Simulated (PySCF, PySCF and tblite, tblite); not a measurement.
# C7H9N: conformers and averaged spectra, part 2 of 3

PySCF and tblite. Atoms count from 0. Earlier steps stand in the parts before.

## (5) Shieldings, conformer 2: wB97X-D/pcSseg-1 in chloroform

What the job is given:

```
{"job": {"xc": "wB97X-D", "basis": "pcSseg-1", "solvent": "chloroform", "kind": "nmr", "pop": false}, "charge": 0, "multiplicity": 1}
N      2.433860     0.704899     0.710692
C      1.828737    -0.260144    -0.196451
C      0.326316    -0.151281    -0.170996
C     -0.279374     1.088178    -0.009340
C     -1.657839     1.197629     0.008821
C     -2.447831     0.069980    -0.140083
C     -1.851289    -1.167969    -0.305083
C     -0.471647    -1.277803    -0.316635
H      3.444643     0.630716     0.680682
H      2.134183     0.522036     1.662973
H      2.118675    -1.304022     0.016766
H      2.184397    -0.020835    -1.206309
H      0.346342     1.959453     0.106896
H     -2.118843     2.166246     0.137677
H     -3.524645     0.155280    -0.126683
H     -2.461552    -2.052017    -0.421268
H     -0.011132    -2.248315    -0.441567
```

The program printed:

```text
coarse grid: 14248 points
cycle   1  E = -326.6725716034  dE =  1.632e+00  |g| = 3.540e-01  |ddm| = 3.919e+00
cycle   2  E = -326.6942966804  dE = -2.173e-02  |g| = 2.621e-01  |ddm| = 6.942e-01
cycle   3  E = -326.7080514534  dE = -1.375e-02  |g| = 4.521e-02  |ddm| = 2.092e-01
cycle   4  E = -326.7085121651  dE = -4.607e-04  |g| = 1.528e-02  |ddm| = 7.207e-02
cycle   5  E = -326.7085700352  dE = -5.787e-05  |g| = 3.440e-03  |ddm| = 2.144e-02
cycle   6  E = -326.7085735742  dE = -3.539e-06  |g| = 8.815e-04  |ddm| = 5.323e-03
final grid: 137800 points
cycle   7  E = -326.7597484607  dE = -1.559e-04  |g| = 4.886e-03  |ddm| = 5.886e-02
cycle   8  E = -326.7597515428  dE = -3.082e-06  |g| = 4.299e-03  |ddm| = 1.105e-02
cycle   9  E = -326.7597551775  dE = -3.635e-06  |g| = 4.584e-04  |ddm| = 3.417e-03
cycle  10  E = -326.7597552538  dE = -7.627e-08  |g| = 2.111e-04  |ddm| = 1.511e-03
cycle  11  E = -326.7597552673  dE = -1.350e-08  |g| = 3.922e-05  |ddm| = 3.006e-04
cycle  12  E = -326.7597552685  dE = -1.239e-09  |g| = 1.594e-05  |ddm| = 1.704e-04
cycle  13  E = -326.7597552687  dE = -1.181e-10  |g| = 6.905e-06  |ddm| = 3.820e-05
converged SCF energy = -326.7597552687

GIAO shielding tensors (ppm)
atom      isotropic    diamagn.    paramagn.     s11        s22        s33       span
  0 N      231.795     315.130     -83.335    189.162    242.822    263.402     74.240
  1 C      136.397     241.942    -105.545    117.990    138.285    152.915     34.925
  2 C       36.006     260.869    -224.863    -64.409      1.171    171.256    235.664
  3 C       53.175     251.020    -197.845    -58.066     33.936    183.654    241.720
  4 C       51.562     254.230    -202.668    -62.203     37.469    179.420    241.624
  5 C       53.649     254.326    -200.677    -57.308     39.281    178.974    236.283
  6 C       52.293     254.238    -201.945    -60.564     38.653    178.791    239.355
  7 C       53.132     251.413    -198.281    -53.856     45.838    167.414    221.269
  8 H       30.415      28.142       2.273     23.007     26.755     41.483     18.476
  9 H       31.047      31.612      -0.565     24.974     29.504     38.662     13.688
 10 H       27.538      30.432      -2.893     21.287     27.906     33.422     12.134
 11 H       27.581      28.771      -1.189     23.903     26.939     31.902      7.999
 12 H       23.273      32.564      -9.291     18.804     21.740     29.275     10.471
 13 H       23.977      30.457      -6.480     20.564     24.367     27.000      6.436
 14 H       24.165      29.727      -5.562     20.868     24.891     26.737      5.869
 15 H       24.112      30.101      -5.989     20.752     24.670     26.913      6.162
 16 H       24.202      32.634      -8.431     20.600     23.640     28.368      7.768
```

Wall time 39 s (1 thread of Arm Neoverse V1, shared host); peak memory 0.96 GiB.

This run: HOMO -8.62 eV, LUMO 1.61 eV; dipole 1.80 D.

## (6) Single-point energy, conformer 2: B3LYP/def2-SVP in chloroform

Changed since step 5:

```diff
@@ -1,2 +1,2 @@
-{"job": {"xc": "wB97X-D", "basis": "pcSseg-1", "solvent": "chloroform", "kind": "nmr", "pop": false}, "charge": 0, "multiplicity": 1}
+{"job": {"xc": "B3LYP", "basis": "def2-SVP", "solvent": "chloroform", "kind": "sp"}, "charge": 0, "multiplicity": 1}
 N      2.433860     0.704899     0.710692
```

The program printed:

```text
coarse grid: 14248 points
cycle   1  E = -326.5612301488  dE =  1.151e+00  |g| = 4.572e-01  |ddm| = 5.247e+00
cycle   2  E = -326.5519548701  dE =  9.275e-03  |g| = 5.183e-01  |ddm| = 1.257e+00
cycle   3  E = -326.6176023755  dE = -6.565e-02  |g| = 5.437e-02  |ddm| = 6.569e-01
cycle   4  E = -326.6181070938  dE = -5.047e-04  |g| = 2.625e-02  |ddm| = 8.803e-02
cycle   5  E = -326.6182690139  dE = -1.619e-04  |g| = 5.015e-03  |ddm| = 3.718e-02
cycle   6  E = -326.6182734269  dE = -4.413e-06  |g| = 2.797e-03  |ddm| = 8.512e-03
final grid: 137800 points
cycle   7  E = -326.6786211159  dE = -4.075e-05  |g| = 7.370e-03  |ddm| = 5.495e-02
cycle   8  E = -326.6786047695  dE =  1.635e-05  |g| = 1.064e-02  |ddm| = 2.116e-02
cycle   9  E = -326.6786357793  dE = -3.101e-05  |g| = 1.385e-03  |ddm| = 1.284e-02
cycle  10  E = -326.6786363196  dE = -5.402e-07  |g| = 1.727e-04  |ddm| = 1.658e-03
cycle  11  E = -326.6786363247  dE = -5.161e-09  |g| = 9.365e-05  |ddm| = 2.673e-04
cycle  12  E = -326.6786363267  dE = -1.983e-09  |g| = 1.929e-05  |ddm| = 1.304e-04
cycle  13  E = -326.6786363268  dE = -7.776e-11  |g| = 7.497e-06  |ddm| = 3.083e-05
converged SCF energy = -326.6786363268
```

Run time: 12 s. Hardware: 1 thread of Arm Neoverse V1, shared host; peak memory 0.74 GiB.

Key values: HOMO -6.30 eV, LUMO -0.11 eV; dipole 1.70 D.

## (7) Couplings, conformer 1: B3LYP/6-31G*+pcJ-1

What the job is given:

```
{"job": {"xc": "B3LYP", "basis": {"default": "6-31G*", "H": "pcJ-1"}, "nuclei": ["H", "F", "P", "Si", "B"], "kind": "j"}, "charge": 0, "multiplicity": 1}
N     -2.691007    -0.130363     0.168586
C     -1.667685    -0.692445    -0.707786
C     -0.268970    -0.271245    -0.327195
C      0.459991    -1.003113     0.602156
C      1.713085    -0.579057     1.007120
C      2.251620     0.587249     0.490714
C      1.531068     1.326504    -0.431880
C      0.278073     0.900641    -0.835338
H     -2.519079    -0.418316     1.127004
H     -2.645696     0.883736     0.144418
H     -1.896653    -0.368356    -1.726613
H     -1.760969    -1.780875    -0.661843
H      0.042510    -1.915429     1.005819
H      2.271310    -1.160912     1.726136
H      3.230378     0.918217     0.805543
H      1.946895     2.236541    -0.839482
H     -0.281867     1.479254    -1.557268
```

The program printed:

```text
coarse grid: 14248 points
cycle   1  E = -326.9131339398  dE =  1.225e+00  |g| = 5.066e-01  |ddm| = 3.854e+00
cycle   2  E = -326.9012252979  dE =  1.191e-02  |g| = 5.715e-01  |ddm| = 1.079e+00
cycle   3  E = -326.9816780815  dE = -8.045e-02  |g| = 5.901e-02  |ddm| = 5.608e-01
cycle   4  E = -326.9822554991  dE = -5.774e-04  |g| = 2.941e-02  |ddm| = 7.418e-02
cycle   5  E = -326.9824524529  dE = -1.970e-04  |g| = 7.351e-03  |ddm| = 3.383e-02
cycle   6  E = -326.9824616680  dE = -9.215e-06  |g| = 4.315e-03  |ddm| = 1.159e-02
cycle   7  E = -326.9824669513  dE = -5.283e-06  |g| = 3.050e-04  |ddm| = 4.384e-03
final grid: 137800 points
cycle   8  E = -326.9172361417  dE = -3.792e-05  |g| = 6.823e-03  |ddm| = 3.072e-02
cycle   9  E = -326.9172341939  dE =  1.948e-06  |g| = 7.477e-03  |ddm| = 1.418e-02
cycle  10  E = -326.9172487612  dE = -1.457e-05  |g| = 5.181e-04  |ddm| = 7.450e-03
cycle  11  E = -326.9172488101  dE = -4.889e-08  |g| = 2.465e-04  |ddm| = 6.313e-04
cycle  12  E = -326.9172488240  dE = -1.390e-08  |g| = 4.419e-05  |ddm| = 2.395e-04
cycle  13  E = -326.9172488243  dE = -2.292e-10  |g| = 3.274e-05  |ddm| = 7.385e-05
cycle  14  E = -326.9172488246  dE = -3.113e-10  |g| = 2.093e-06  |ddm| = 3.466e-05
converged SCF energy = -326.9172488246

Indirect spin-spin couplings (Hz)
  i      j    bonds     total        FC       PSO       DSO        SD
  8 H    9 H    2     -9.714    -9.635     4.146    -4.225         -
  8 H   10 H    3     16.021    17.136     2.511    -3.626         -
  8 H   11 H    3      3.053     3.110     0.527    -0.584         -
  8 H   12 H    5      0.521     0.098    -0.896     1.319         -
  8 H   14 H    7     -0.188     0.070     0.443    -0.700         -
  8 H   15 H    6     -0.343    -0.037     0.572    -0.878         -
  8 H   16 H    5     -0.261     0.083     0.747    -1.091         -
  9 H   10 H    3      3.075     3.131     0.526    -0.582         -
  9 H   11 H    3     16.024    17.139     2.511    -3.626         -
  9 H   12 H    5     -0.261     0.083     0.748    -1.092         -
  9 H   13 H    6     -0.343    -0.037     0.573    -0.879         -
  9 H   14 H    7     -0.188     0.070     0.443    -0.701         -
  9 H   16 H    5      0.519     0.099    -0.892     1.312         -
 10 H   11 H    2    -13.818   -13.433     1.701    -2.086         -
 10 H   12 H    4     -0.506    -0.067     1.013    -1.451         -
 10 H   14 H    6     -0.557    -0.175     0.739    -1.121         -
 10 H   15 H    5     -0.177     0.058     0.527    -0.762         -
 11 H   13 H    5     -0.176     0.059     0.527    -0.763         -
 11 H   14 H    6     -0.558    -0.176     0.739    -1.121         -
 11 H   16 H    4     -0.505    -0.067     1.012    -1.450         -
 12 H   13 H    3      8.549     8.744     0.118    -0.314         -
 12 H   14 H    4      0.379     1.033     1.187    -1.841         -
 12 H   16 H    4      1.039     1.722     1.252    -1.936         -
 13 H   14 H    3      8.434     8.663     0.221    -0.449         -
 13 H   15 H    4      0.459     1.129     1.223    -1.893         -
 14 H   15 H    3      8.433     8.662     0.221    -0.450         -
 14 H   16 H    4      0.379     1.033     1.187    -1.842         -
 15 H   16 H    3      8.548     8.744     0.119    -0.314         -
```

Run time: 49 s. Hardware: 1 thread of Arm Neoverse V1, shared host; peak memory 0.97 GiB.

In short: HOMO -6.09 eV, LUMO -0.01 eV; dipole 1.26 D.

## (8) Couplings, conformer 2: B3LYP/6-31G*+pcJ-1

What the job is given:

```
{"job": {"xc": "B3LYP", "basis": {"default": "6-31G*", "H": "pcJ-1"}, "nuclei": ["H", "F", "P", "Si", "B"], "kind": "j"}, "charge": 0, "multiplicity": 1}
N      2.433860     0.704899     0.710692
C      1.828737    -0.260144    -0.196451
C      0.326316    -0.151281    -0.170996
C     -0.279374     1.088178    -0.009340
C     -1.657839     1.197629     0.008821
C     -2.447831     0.069980    -0.140083
C     -1.851289    -1.167969    -0.305083
C     -0.471647    -1.277803    -0.316635
H      3.444643     0.630716     0.680682
H      2.134183     0.522036     1.662973
H      2.118675    -1.304022     0.016766
H      2.184397    -0.020835    -1.206309
H      0.346342     1.959453     0.106896
H     -2.118843     2.166246     0.137677
H     -3.524645     0.155280    -0.126683
H     -2.461552    -2.052017    -0.421268
H     -0.011132    -2.248315    -0.441567
```

The program printed:

```text
coarse grid: 14248 points
cycle   1  E = -326.9123351866  dE =  1.233e+00  |g| = 5.109e-01  |ddm| = 3.883e+00
cycle   2  E = -326.8953598755  dE =  1.698e-02  |g| = 5.915e-01  |ddm| = 1.146e+00
cycle   3  E = -326.9819223911  dE = -8.656e-02  |g| = 6.180e-02  |ddm| = 6.383e-01
cycle   4  E = -326.9825343811  dE = -6.120e-04  |g| = 3.325e-02  |ddm| = 8.874e-02
cycle   5  E = -326.9827959427  dE = -2.616e-04  |g| = 9.740e-03  |ddm| = 4.082e-02
cycle   6  E = -326.9828184693  dE = -2.253e-05  |g| = 4.250e-03  |ddm| = 1.361e-02
cycle   7  E = -326.9828234039  dE = -4.935e-06  |g| = 2.950e-04  |ddm| = 4.442e-03
final grid: 137800 points
cycle   8  E = -326.9172874248  dE = -4.198e-05  |g| = 6.943e-03  |ddm| = 3.966e-02
cycle   9  E = -326.9172844703  dE =  2.954e-06  |g| = 7.842e-03  |ddm| = 1.501e-02
cycle  10  E = -326.9173003117  dE = -1.584e-05  |g| = 8.217e-04  |ddm| = 8.362e-03
cycle  11  E = -326.9173004578  dE = -1.462e-07  |g| = 3.201e-04  |ddm| = 1.099e-03
cycle  12  E = -326.9173004834  dE = -2.554e-08  |g| = 1.052e-04  |ddm| = 3.814e-04
cycle  13  E = -326.9173004861  dE = -2.734e-09  |g| = 2.841e-05  |ddm| = 1.282e-04
cycle  14  E = -326.9173004863  dE = -2.017e-10  |g| = 2.635e-06  |ddm| = 3.130e-05
converged SCF energy = -326.9173004863

Indirect spin-spin couplings (Hz)
  i      j    bonds     total        FC       PSO       DSO        SD
  8 H    9 H    2     -9.299    -9.133     4.298    -4.465         -
  8 H   10 H    3      2.089     2.309     0.561    -0.781         -
  8 H   11 H    3      2.509     2.596     0.541    -0.628         -
  8 H   12 H    5     -0.382    -0.054     0.890    -1.218         -
  8 H   13 H    6     -0.303     0.024     0.755    -1.081         -
  8 H   14 H    7     -0.392    -0.046     0.730    -1.076         -
  8 H   15 H    6     -0.150     0.185     0.727    -1.062         -
  8 H   16 H    5     -0.270     0.011     0.716    -0.997         -
  9 H   10 H    3      2.537     2.780     0.559    -0.803         -
  9 H   11 H    3     15.979    17.088     2.531    -3.640         -
  9 H   12 H    5      0.367     0.141    -0.287     0.513         -
  9 H   13 H    6     -0.179    -0.025     0.344    -0.498         -
  9 H   14 H    7     -0.246     0.009     0.469    -0.725         -
  9 H   15 H    6     -0.275    -0.022     0.485    -0.738         -
 10 H   11 H    2    -13.160   -12.889     1.676    -1.947         -
 10 H   12 H    4     -1.080    -0.563     1.176    -1.693         -
 10 H   13 H    5      0.161     0.599     0.900    -1.338         -
 10 H   14 H    6     -0.670    -0.288     0.736    -1.118         -
 11 H   12 H    4     -1.450    -1.480    -0.014     0.045         -
 11 H   13 H    5      0.218     0.541     0.659    -0.982         -
 11 H   14 H    6     -1.587    -1.218     0.702    -1.070         -
 11 H   15 H    5      0.233     0.569     0.689    -1.026         -
 11 H   16 H    4     -1.471    -1.394     0.293    -0.370         -
 12 H   13 H    3      8.964     9.137     0.133    -0.306         -
 12 H   14 H    4      0.537     1.181     1.179    -1.823         -
 12 H   16 H    4      1.013     1.690     1.252    -1.930         -
 13 H   14 H    3      8.289     8.515     0.218    -0.444         -
 13 H   15 H    4      0.482     1.152     1.223    -1.893         -
 14 H   15 H    3      8.421     8.654     0.219    -0.451         -
 14 H   16 H    4      0.372     1.028     1.194    -1.851         -
 15 H   16 H    3      8.591     8.788     0.131    -0.328         -
```

Run time: 47 s. Hardware: 1 thread of Arm Neoverse V1, shared host; peak memory 0.97 GiB.

Key values: HOMO -6.23 eV, LUMO 0.16 eV; dipole 1.35 D.

[end of part 2 of 3]
